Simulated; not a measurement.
# Zr2Br: from a guess to a relaxed structure, part 2 of 2

Aim: relax a trial structure of Zr2Br and see where it ends.

DFT PBE, scalar-relativistic, plane waves, PAW.

### 5 Full relaxation

The end of the coarse run is made exact in the group found at a tolerance of 0.06 Å and reduced to its primitive cell.

Input file input.yaml:

```yaml
crystal:
  lattice:
    - [0.0, 3.2670378713, 3.2670378713]
    - [3.2670378713, 0.0, 3.2670378713]
    - [3.2670378713, 3.2670378713, 0.0]
  atoms:
    - { symbol: Zr, position: [0.75, 0.75, 0.75] }
    - { symbol: Zr, position: [0.25, 0.25, 0.25] }
    - { symbol: Br, position: [0.5, 0.5, 0.5] }
basis:
  ecutwfc: 420
kpoints:
  mp_grid: { grid: [12, 12, 12] }
hamiltonian:
  xc: pbe
scf:
  occupations: { method: gaussian, width: 0.1 }
output:
  forces: true
  stress: true
  eigenvalues: true
relax:
  adjacent_minimum: "off"
  f_tol: 0.01
  max_steps: 80
  cell: { stress_tol: 0.05 }
```

Started as:

```sh
> dft run input.yaml --threads 1 --pin off --max-ram 2560MiB --backend cpu --events-out ev --progress --plain --runs-dir out
```

Output:

```text
Warning: RAYON_NUM_THREADS=1 ignored (pool sized by the plan → 1); use --threads N
Engine: dft, aarch64-unknown-linux-gnu
Pseudopotentials: kind: paw
Pseudopotential: Zr, paw, valence charge 12, recommended cutoff 420 eV (normal), Zr.paw
Pseudopotential: Br, paw, valence charge 7, recommended cutoff 420 eV (normal), Br.paw
Functional definition: PBE
  parameter kappa = 0.804
  parameter beta = 0.06672455060314922
  exchange = pbe_x(kappa = kappa, mu = beta*pi^2/3)
  correlation = pbe_c(beta = beta)
Crystal: 3 atoms, lattice volume = 69.742 Å³
Basis set: ecut = 420 eV, 1363 PW (Γ), exchange–correlation on 64×64×64 points (8 copies of the dense FFT grid, shifted against one another)
Bands: 20, of which v1, the nominal top of the filled ones, is band 16 counted from 1 (15 counted from 0)
Symmetry: 48 space group operations
Space group: Fm-3m (ITA 225), of the structure as read, at distance tolerance 4.1e-5 Å
k-points: 72 of 1728
Non-local potential: Zr, projectors of the file, l = 0: 3, l = 1: 2, l = 2: 2, l = 3: 2
Non-local potential: Br, projectors of the file, l = 0: 2, l = 1: 2, l = 2: 2
PAW form: soft (Blöchl's): semilocal exchange-correlation on the pseudo side does not see the compensation charge
PAW one-centre angular grid: Zr, 590 points (default); XC on 64 Gauss nodes
PAW one-centre angular grid: Br, 110 points (default); XC on 64 Gauss nodes
Initial density: superposition of atomic densities (neutral atoms: chi_scale 0, normalization atom), corrected by the library's trained network
Initial wavefunctions: pseudopotential atomic-orbital guess
Functional: x = pbe(κ = 0.804, μ = 0.2195149727645171), c = pbe(β = 0.06672455060314922)
SCF iter   1: F=—  HF=-11150.003581 eV  |F-HF|=—  |Δ(HF+E_count)|=         —  Δρ=3.53e-3  dr2=5.79e-3  ethr=1.77e-3  ⟨swp⟩=5.9  Hψ=6723  notcnv=0
preconditioner: auto → Kerker (q_TF=auto, 2.383 Å⁻¹)  [metal: Δε(μ)=0.033 eV  Ē_g=5.204 eV  σ=0.100 eV  W_gap=0.18  n_scr=14 (ndim 8)  ℏωp=16.0 eV  f_vac=0.000  D(μ)=2.19/eV (n_scr^D=14)]
SCF iter   2: F=—  HF=-11150.003584 eV  |F-HF|=—  |Δ(HF+E_count)|=   2.61e-6  Δρ=2.07e-3  dr2=2.13e-3  ethr=1.87e-5  ⟨swp⟩=2.3  Hψ=2655  notcnv=0
SCF iter   3: F=—  HF=-11150.004009 eV  |F-HF|=—  |Δ(HF+E_count)|=   4.26e-4  Δρ=3.10e-4  dr2=9.96e-5  ethr=6.86e-6  ⟨swp⟩=2.0  Hψ=1871  notcnv=0
SCF iter   4: F=—  HF=-11150.004002 eV  |F-HF|=—  |Δ(HF+E_count)|=   7.19e-6  Δρ=9.93e-5  dr2=1.30e-5  ethr=3.21e-7  ⟨swp⟩=2.1  Hψ=1719  notcnv=0
SCF iter   5: F=—  HF=-11150.004000 eV  |F-HF|=—  |Δ(HF+E_count)|=   2.09e-6  Δρ=3.18e-5  dr2=8.37e-7  ethr=4.18e-8  ⟨swp⟩=2.0  Hψ=1822  notcnv=0
SCF iter   6: F=-11150.004000 eV  HF=-11150.004000 eV  |F-HF|=3.53e-9  |Δ(HF+E_count)|=   3.95e-8  Δρ=5.83e-6  dr2=2.34e-8  ethr=3.23e-10  ⟨swp⟩=7.0  Hψ=6944  notcnv=0
SCF 1 converged in 6 iterations: F = -11150.004000 eV  dr2 = 2.34e-8
relax step   1: F+E_penalty+E_count = -11150.00400011 eV  Δ(F+E_penalty+E_count) = +0.000e0 eV  max|allowed force component| = 1.927e-18 eV/Å  Δτ_max = 0.0000 Å  P = -1.301 GPa  Ω = 69.742 Å³  (6 SCF iters, dr2 threshold 1.00e-7 eV, accepted)
Crystal: 3 atoms, lattice volume = 67.558 Å³
Initial density: handed on by an earlier stage of this run
Initial wavefunctions: those handed on with the density
iter 1 solved again at ethr=2.16e-5 eV; its pass at ethr=3.10e-3 eV (dr2=6.69e-3 eV) is discarded
SCF iter   1: F=—  HF=-11150.008216 eV  |F-HF|=—  |Δ(HF+E_count)|=         —  Δρ=2.15e-3  dr2=6.75e-3  ethr=2.16e-5  ⟨swp⟩=1.1  Hψ=8607  notcnv=0
preconditioner: auto → Kerker (q_TF=auto, 2.396 Å⁻¹)  [metal: Δε(μ)=0.028 eV  Ē_g=5.278 eV  σ=0.100 eV  W_gap=0.16  n_scr=14 (ndim 8)  ℏωp=16.3 eV  f_vac=0.000  D(μ)=2.01/eV (n_scr^D=14)]
SCF iter   2: F=—  HF=-11150.006594 eV  |F-HF|=—  |Δ(HF+E_count)|=   1.62e-3  Δρ=1.11e-3  dr2=1.76e-3  ethr=2.16e-5  ⟨swp⟩=2.0  Hψ=1631  notcnv=0
SCF iter   3: F=—  HF=-11150.006021 eV  |F-HF|=—  |Δ(HF+E_count)|=   5.73e-4  Δρ=2.29e-4  dr2=2.60e-5  ethr=5.69e-6  ⟨swp⟩=2.0  Hψ=1932  notcnv=0
SCF iter   4: F=—  HF=-11150.006017 eV  |F-HF|=—  |Δ(HF+E_count)|=   3.92e-6  Δρ=3.41e-5  dr2=7.18e-7  ethr=8.40e-8  ⟨swp⟩=2.6  Hψ=2237  notcnv=0
SCF iter   5: F=-11150.006017 eV  HF=-11150.006017 eV  |F-HF|=9.66e-10  |Δ(HF+E_count)|=   8.26e-8  Δρ=5.56e-6  dr2=1.82e-8  ethr=9.68e-10  ⟨swp⟩=7.0  Hψ=7206  notcnv=0
SCF 2 converged in 5 iterations: F = -11150.006017 eV  dr2 = 1.82e-8
relax step   2: F+E_penalty+E_count = -11150.00601749 eV  Δ(F+E_penalty+E_count) = -2.017e-3 eV  max|allowed force component| = 4.472e-17 eV/Å  Δτ_max = 0.0000 Å  P = +1.118 GPa  Ω = 67.558 Å³  energy of the carried Pulay correction = +2.699e-4 eV  (5 SCF iters, dr2 threshold 3.00e-7 eV, accepted)
Crystal: 3 atoms, lattice volume = 68.550 Å³
iter 1 solved again at ethr=4.65e-6 eV; its pass at ethr=3.10e-3 eV (dr2=1.44e-3 eV) is discarded
SCF iter   1: F=—  HF=-11150.009669 eV  |F-HF|=—  |Δ(HF+E_count)|=         —  Δρ=9.90e-4  dr2=1.46e-3  ethr=4.65e-6  ⟨swp⟩=2.5  Hψ=8563  notcnv=0
preconditioner: auto → Kerker (q_TF=auto, 2.390 Å⁻¹)  [metal: Δε(μ)=0.038 eV  Ē_g=5.265 eV  σ=0.100 eV  W_gap=0.21  n_scr=14 (ndim 8)  ℏωp=16.2 eV  f_vac=0.000  D(μ)=2.07/eV (n_scr^D=14)]
SCF iter   2: F=—  HF=-11150.009319 eV  |F-HF|=—  |Δ(HF+E_count)|=   3.50e-4  Δρ=5.10e-4  dr2=3.77e-4  ethr=4.65e-6  ⟨swp⟩=2.0  Hψ=1639  notcnv=0
SCF iter   3: F=—  HF=-11150.009195 eV  |F-HF|=—  |Δ(HF+E_count)|=   1.24e-4  Δρ=1.06e-4  dr2=6.11e-6  ethr=1.21e-6  ⟨swp⟩=2.0  Hψ=1930  notcnv=0
SCF iter   4: F=—  HF=-11150.009195 eV  |F-HF|=—  |Δ(HF+E_count)|=   3.98e-7  Δρ=1.66e-5  dr2=1.45e-7  ethr=9.68e-10  ⟨swp⟩=5.2  Hψ=7679  notcnv=0
SCF iter   5: F=-11150.009195 eV  HF=-11150.009195 eV  |F-HF|=1.79e-9  |Δ(HF+E_count)|=   2.76e-8  Δρ=2.14e-6  dr2=1.68e-9  ethr=4.69e-10  ⟨swp⟩=2.5  Hψ=4841  notcnv=0
SCF 3 converged in 5 iterations: F = -11150.009195 eV  dr2 = 1.68e-9
relax step   3: F+E_penalty+E_count = -11150.00919469 eV  Δ(F+E_penalty+E_count) = -3.177e-3 eV  max|allowed force component| = 2.236e-17 eV/Å  Δτ_max = 0.0000 Å  P = -0.036 GPa  Ω = 68.550 Å³  energy of the carried Pulay correction = +1.462e-4 eV  (5 SCF iters, dr2 threshold 3.00e-7 eV, accepted)
Initial wavefunctions: pseudopotential atomic-orbital guess (no wavefunctions were taken with the density)
iter 1 solved again at ethr=2.72e-8 eV; its pass at ethr=3.10e-3 eV (dr2=8.43e-6 eV) is discarded
SCF iter   1: F=—  HF=-11150.009055 eV  |F-HF|=—  |Δ(HF+E_count)|=         —  Δρ=1.54e-5  dr2=1.95e-8  ethr=2.72e-8  ⟨swp⟩=4.2  Hψ=11997  notcnv=0
preconditioner: auto → Kerker (q_TF=auto, 2.390 Å⁻¹)  [metal: Δε(μ)=0.038 eV  Ē_g=5.251 eV  σ=0.100 eV  W_gap=0.21  n_scr=14 (ndim 8)  ℏωp=16.2 eV  f_vac=0.000  D(μ)=2.09/eV (n_scr^D=14)]
SCF iter   2: F=—  HF=-11150.009052 eV  |F-HF|=—  |Δ(HF+E_count)|=   2.80e-6  Δρ=8.23e-6  dr2=5.84e-9  ethr=6.29e-11  ⟨swp⟩=2.4  Hψ=2609  notcnv=0
SCF iter   3: F=—  HF=-11150.009052 eV  |F-HF|=—  |Δ(HF+E_count)|=   1.68e-8  Δρ=5.75e-7  dr2=1.13e-10  ethr=1.88e-11  ⟨swp⟩=2.0  Hψ=2537  notcnv=0
SCF iter   4: F=-11150.009052 eV  HF=-11150.009052 eV  |F-HF|=7.28e-12  |Δ(HF+E_count)|=  4.73e-11  Δρ=2.06e-7  dr2=1.91e-11  ethr=1.00e-12  ⟨swp⟩=7.2  Hψ=7253  notcnv=0
SCF 4 converged in 4 iterations: F = -11150.009052 eV  dr2 = 1.91e-11
relax step   4: F+E_penalty+E_count = -11150.00905193 eV  Δ(F+E_penalty+E_count) = +1.428e-4 eV  max|allowed force component| = 2.776e-17 eV/Å  Δτ_max = 0.0000 Å  P = -0.037 GPa  Ω = 68.550 Å³  stress off target by 3.66e-2 GPa  SCF on the basis re-selected at this cell (its energy is not comparable with the rows above)  (4 SCF iters)
basis re-selected at this cell: Δ(F+E_penalty+E_count) = +1.428e-4 eV, ΔP = -0.000 GPa vs the last step (what re-selecting the basis moved, of the pressure what is left beyond the Pulay correction that the steps carried, after the strain that the cell walked since its last selection, with what the two solves' SCF thresholds leave and, on support functions, any second-order correction that the steps lacked; it is no measure of the basis error at this ecutwfc). This SCF's stress stands 3.66e-2 GPa from its target on what of the cell is left free (relax.cell.stress_tol is 5.00e-2 GPa) and its largest allowed force component is 2.78e-17 eV/Å (relax.f_tol is 1.00e-2 eV/Å): within both
SCF converged after 4 iterations
Free energy (F): -11150.009052 eV
Harris-Foulkes:  -11150.009052 eV  (|F-HF|=7.28e-12)
Internal energy: -11149.998619 eV  (E = F + TS)
E sigma→0 (E₀):  -11150.003836 eV
Entropy (-TS):   -0.010433 eV (-3.478 meV/atom)
Fermi energy:    13.109367 eV
--- Per-component energies (eV) ---
  E_band       = -210.978652
  E_kinetic    = 802.473410
  E_local      = -1579.079807  (includes V_loc(G=0)·N_el)
  E_nonlocal   = 233.013356
  E_hartree    = 496.006353
  E_xc         = -587.719184
  E_vxc        = -485.836654  (∫ρ·V_xc dr)
  E_paw        = -8155.932233  (= ΣΔE_a)
  E_vpaw       = -173.561781  (= ΣTr[D̂ρ^β])
  E_aug_tail   = 0.000049  (compensation charges beyond the density's cutoff)
  E_ewald      = -2358.760563
  E_smearing   = -0.010433  (= −TS)
  E_closure    = 0.000000  (closes the sum)
  Σ components = -11150.009052   (vs F -11150.009052, Δ=0.00e0)
--- Forces (eV/Å), atoms counted from 1 ---
  atom   1  Zr    -0.00000000    -0.00000000    -0.00000000
  atom   2  Zr     0.00000000     0.00000000     0.00000000
  atom   3  Br     0.00000000    -0.00000000    -0.00000000
  max |Σ_I F_I| component: 4.05e-18 eV/Å
--- Stress (GPa, compression-positive) ---
       -0.036567      -0.000000      -0.000000
       -0.000000      -0.036567      -0.000000
        0.000000      -0.000000      -0.036567
  P = ⅓ Tr σ = -0.0366 GPa (-0.366 kbar)
--- Band table (eV; the first three rows and the last of 72) ---
  k-point 0: bands = ["-36.3064", "-36.1824", "-14.5087", "-14.5087", "-14.5087", "-14.1581", "-14.1581", "-14.1581", "-5.6816", "5.5499", "5.5499", "5.5499", "10.3588", "10.7840", "10.7840", "15.0392", "15.0392", "15.0392", "15.6460", "15.6460"]
  k-point 1: bands = ["-36.3043", "-36.1844", "-14.5053", "-14.5034", "-14.5034", "-14.1691", "-14.1648", "-14.1648", "-5.6642", "5.5212", "5.5720", "5.5720", "10.5504", "10.8413", "10.8413", "14.5090", "14.8733", "14.8733", "15.7639", "15.7639"]
  k-point 2: bands = ["-36.2979", "-36.1904", "-14.4954", "-14.4878", "-14.4878", "-14.1996", "-14.1841", "-14.1841", "-5.6171", "5.4619", "5.6334", "5.6334", "11.0125", "11.0125", "11.0656", "13.8438", "14.5316", "14.5316", "15.9006", "15.9006"]
  k-point 71: bands = ["-36.2428", "-36.2428", "-14.6768", "-14.6148", "-14.3510", "-14.3510", "-14.0883", "-14.0831", "-5.3667", "5.5937", "5.5937", "6.2054", "10.8336", "11.7988", "11.7988", "13.5726", "13.6035", "13.6035", "14.4688", "15.3610"]
--- Relaxed structure (3 steps of the walk, 3 accepted, 1 SCFs on fresh bases) ---
  F+E_penalty+E_count = -11150.00905193 eV   max|allowed force component| = 2.776e-17 eV/Å   (the final SCF, on the basis selected at the relaxed cell)
  cell:  # Å, volume = 68.5502 Å³
    - [-3.2801457461765356e-34, 3.248325817133283, 3.248325817133283]
    - [3.248325817133283, -4.904295581662005e-34, 3.248325817133283]
    - [3.248325817133283, 3.248325817133283, -4.45845052878364e-34]
  atoms:
    - { symbol: Zr, position: [0.75, 0.75, 0.75] }
    - { symbol: Zr, position: [0.25, 0.25, 0.25] }
    - { symbol: Br, position: [0.5, 0.5, 0.5] }
```

Run time: 28 s. Hardware: 1 thread of Arm Neoverse V1, shared host; peak memory 0.39 GiB.

Step by step:

```csv
step,energy from step 1 (eV/cell),largest force component (eV/Å),pressure (GPa),volume (Å³)
1,0.0000,0.0000,-1.30,69.74
2,-0.0020,0.0000,1.12,67.56
3,-0.0052,0.0000,-0.04,68.55
4,-0.0051,0.0000,-0.04,68.55
```

Step 1 is the start. Step 4 repeats the geometry before it on a plane-wave basis chosen anew for that cell, so its energy need not be comparable with the rows above.

Lengths and angles in the start's conventional setting:

|  | before | after | change |
| --- | --- | --- | --- |
| a (Å) | 6.534 | 6.497 | -0.6 % |
| b (Å) | 6.534 | 6.497 | -0.6 % |
| c (Å) | 6.534 | 6.497 | -0.6 % |
| volume (Å³/atom) | 23.25 | 22.85 | -1.7 % |
| shortest distance (Å) | 2.829 | 2.813 | -0.6 % |
| space group (0.01 Å) | Fm-3m | Fm-3m | same |

The run keeps the 48 symmetry operations of the start, so it could not have lowered the symmetry.

### 6 Variant: mp_grid.grid [10, 10, 10]

Input file input.yaml:

```yaml
crystal:
  lattice:
    - [0.0, 3.2483258171, 3.2483258171]
    - [3.2483258171, 0.0, 3.2483258171]
    - [3.2483258171, 3.2483258171, 0.0]
  atoms:
    - { symbol: Zr, position: [0.75, 0.75, 0.75] }
    - { symbol: Zr, position: [0.25, 0.25, 0.25] }
    - { symbol: Br, position: [0.5, 0.5, 0.5] }
basis:
  ecutwfc: 420
kpoints:
  mp_grid: { grid: [10, 10, 10] }
hamiltonian:
  xc: pbe
scf:
  occupations: { method: gaussian, width: 0.1 }
output:
  forces: true
  eigenvalues: true
  stress: true
```

Started as:

```sh
> dft run input.yaml --threads 1 --pin off --max-ram 2560MiB --backend cpu --events-out ev --progress --plain --runs-dir out
```

Output (excerpt; [...] marks lines left out):

```text
Warning: RAYON_NUM_THREADS=1 ignored (pool sized by the plan → 1); use --threads N
[...]
[... 4 set-up lines as earlier in the session ...]
[...]
Crystal: 3 atoms, lattice volume = 68.550 Å³
Basis set: ecut = 420 eV, 1363 PW (Γ), exchange–correlation on 64×64×64 points (8 copies of the dense FFT grid, shifted against one another)
Bands: 20, of which v1, the nominal top of the filled ones, is band 16 counted from 1 (15 counted from 0)
[... 2 set-up lines as earlier in the session ...]
k-points: 47 of 1000
[...]
SCF iter   1: F=—  HF=-11150.004717 eV  |F-HF|=—  |Δ(HF+E_count)|=         —  Δρ=3.70e-3  dr2=6.43e-3  ethr=1.77e-3  ⟨swp⟩=5.9  Hψ=4417  notcnv=0
[...]
SCF iter   6: F=-11150.005061 eV  HF=-11150.005061 eV  |F-HF|=1.46e-9  |Δ(HF+E_count)|=   7.06e-8  Δρ=5.14e-6  dr2=1.97e-8  ethr=3.23e-10  ⟨swp⟩=7.1  Hψ=4616  notcnv=0
[...]
SCF converged after 6 iterations
Free energy (F): -11150.005061 eV
[...]
E sigma→0 (E₀):  -11149.997219 eV
Entropy (-TS):   -0.015684 eV (-5.228 meV/atom)
Fermi energy:    13.151680 eV
[...]
--- Forces (eV/Å), atoms counted from 1 ---
  atom   1  Zr     0.00000000    -0.00000000    -0.00000000
  atom   2  Zr    -0.00000000    -0.00000000    -0.00000000
  atom   3  Br     0.00000000    -0.00000000     0.00000000
[...]
--- Stress (GPa, compression-positive) ---
        0.031213       0.000000       0.000000
        0.000000       0.031213      -0.000000
       -0.000000       0.000000       0.031213
  P = ⅓ Tr σ = 0.0312 GPa (0.312 kbar)
--- Band table (eV; the first three rows and the last of 47) ---
  k-point 0: bands = ["-36.3062", "-36.1822", "-14.5084", "-14.5084", "-14.5084", "-14.1578", "-14.1578", "-14.1578", "-5.6810", "5.5506", "5.5506", "5.5506", "10.3584", "10.7844", "10.7844", "15.0394", "15.0394", "15.0394", "15.6466", "15.6466"]
[...]
```

Wall time 3.9 s (1 thread of Arm Neoverse V1, shared host); peak memory 0.35 GiB.

```tsv
run	ending	energy change	pressure (GPa)	gap (eV)	force (eV/Å)	cycles	time
step 5	converged	0	0.0	0.00	0.00	-	28 s
variant	converged	+1.3 meV/atom	0.0	0.00	0.00	6	3.9 s
```

Changing the k-point mesh moves the energy by +1.3 meV/atom. The energy is not variational in the mesh, so the sign tells nothing.

### 7 What came out

This closing draws on all 2 parts. Changes of volume or cell count from the first structure of part 1.

| quantity | value |
| --- | --- |
| symmetry at the end (tolerance 0.05 Å) | space group Fm-3m (No. 225) |
| conventional cell | a = 6.497 Å, b = 6.497 Å, c = 6.497 Å, α = 90.00°, β = 90.00°, γ = 90.00° |
| volume | 22.85 Å³/atom |
| energy over the elements | +0.28 eV/atom |
| gap on the mesh | none (metal) |

In words: The space group Fm-3m (No. 225) is kept, and the volume per atom shrinks by 3.0 % from the first guess. The formation energy is positive, so the separate elements lie lower. No finished test with a distortion of lower symmetry is shown, so the end may be a saddle point. A spin-polarised run here lost its starting moments, which speaks against magnetism, though one start doesn't rule it out. Other magnetic orders were not searched.
